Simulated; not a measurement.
# GeOs4: one candidate of a structure search, part 2 of 4

The task: take a trial cell of GeOs4 to zero force and stress.

DFT PBE, scalar-relativistic, plane waves, PAW. The steps go on from the part before.

### 4 Spin check on a coarse mesh

The input, input.yaml:

```yaml
crystal:
  lattice:
    - [4.4504319528, 0.0, 0.0]
    - [-2.2252159764, 3.854187129, 0.0]
    - [0.0, 0.0, 5.055400036]
  atoms:
    - { symbol: Ge, position: [0.0, 0.0, 0.5] }
    - { symbol: Os, position: [0.6666666667, 0.3333333333, 0.5], spin: 1.0 }
    - { symbol: Os, position: [0.3333333333, 0.6666666667, 0.5], spin: 1.0 }
    - { symbol: Os, position: [0.6666666667, 0.3333333333, 0.0], spin: 1.0 }
    - { symbol: Os, position: [0.0, 0.0, 0.0], spin: 1.0 }
basis:
  ecutwfc: 420
kpoints:
  mp_grid: { grid: [6, 6, 4] }
hamiltonian:
  xc: pbe
scf:
  occupations: { method: gaussian, width: 0.1 }
  lower_state_search: "off"
output:
  forces: true
  stress: true
  eigenvalues: true
  populations: true
magnetization:
  spin_polarized: true
```

Run with:

```bash
dft run input.yaml --threads 1 --pin off --max-ram 2560MiB --backend cpu --events-out ev --progress --plain --runs-dir out
```

The log of the run (excerpt; [...] marks lines left out):

```text
[...]
SCF converged after 24 iterations
Magnetization: 0.0000 μB (39.0000 up, 39.0000 down)
Absolute magnetization: 0.0000 μB (∫|ρ↑−ρ↓|, with the PAW one-centre terms)
Spin contamination: 0.0000 ħ² per cell (⟨S²⟩ above its minimum at these occupations)
[...]
        0.000000      -0.037888       0.000000
        0.000000       0.000000       0.234605
  P = ⅓ Tr σ = 0.0529 GPa (0.529 kbar)
--- Band table (eV; the first three rows and the last of 42) ---
[...]
--- Löwdin populations: 5 sites ---
  site symbol       q [e]    m [muB]
     0     Ge     14.4226    -0.0000
     1     Os     15.7043     0.0000
     2     Os     15.7636     0.0000
     3     Os     15.7822     0.0000
     4     Os     15.8119    -0.0000
  spilling = 0.006608 (of n_electrons = 78.000000)
```

Run time: 38 s. Hardware: 1 thread of Arm Neoverse V2, shared host; peak memory 0.4 GiB.

By site:

```
atom  Löwdin electrons
 Ge1             14.42
 Os2             15.70
 Os3             15.76
 Os4             15.78
 Os5             15.81
```

The Löwdin counts miss 0.52 of the 78 electrons, which the atomic orbitals do not span, so they are no charges.

The same cell is solved with trial moments on Os. The largest site moment that stays is 0.00 μB and the cell's total 0.00 μB. The workflow keeps spin only above 0.25 μB on a site, so the next run goes without spin.

(Continued in part 3 of 4.)
